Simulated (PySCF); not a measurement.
# C12H20: vibronic structure

Programs: PySCF 2.14.0, with routines of our own; each step states its level. All values are computed. Atoms count from 0.

## (1) The system as given

32 atoms, charge 0, multiplicity 1; geometry from: GFN2-xTB.

## (2) Vibronic structure: TDA HF/6-31G*

Job settings and geometry (Å):

```
{"job": {"kind": "vib", "xc": "HF", "basis": "6-31G*", "tda": true}, "charge": 0, "multiplicity": 1}
C      3.878218     0.565637     0.364424
C      2.978770    -0.275592    -0.110756
C      1.927945     0.086410    -1.109854
C      0.480413    -0.026396    -0.572694
C      0.333502     0.939575     0.611477
C     -1.096206     1.116694     1.122646
C     -2.109612     1.291965    -0.007684
C     -1.916982     0.321842    -1.177302
C     -2.253759    -1.139890    -0.871205
C     -1.276723    -1.807865     0.093561
C      0.186302    -1.493332    -0.224153
C     -0.479995     0.411840    -1.679734
H      4.626283     0.262975     1.077724
H      3.906723     1.598374     0.057020
H      2.984294    -1.307523     0.213999
H      2.095946     1.110912    -1.450709
H      2.027039    -0.575172    -1.976204
H      0.974200     0.608934     1.432148
H      0.705435     1.914575     0.284338
H     -1.128546     2.003102     1.762471
H     -1.376601     0.274493     1.751341
H     -3.121518     1.190429     0.392001
H     -2.015273     2.306330    -0.405824
H     -2.592750     0.646761    -1.979021
H     -3.267185    -1.210228    -0.468971
H     -2.239195    -1.685894    -1.818775
H     -1.507702    -1.519022     1.116535
H     -1.414948    -2.891673     0.040575
H      0.798273    -1.798725     0.626452
H      0.488253    -2.098941    -1.083668
H     -0.256694     1.438694    -1.978933
H     -0.353127    -0.227683    -2.556835
```

Level: TDA HF/6-31G* vertical-gradient vibronic structure (displaced harmonic oscillators, Condon), gas phase.

On the command line:

```
> OMP_NUM_THREADS=1 python excited_run.py task.json out
```

One launch serves the whole session: the jobs run in the order shown.

Q: Estimate the wall time and peak memory of this first job on 1 thread of Arm Neoverse V2, shared host.

About 47 s, with a peak of 1.1 GiB.
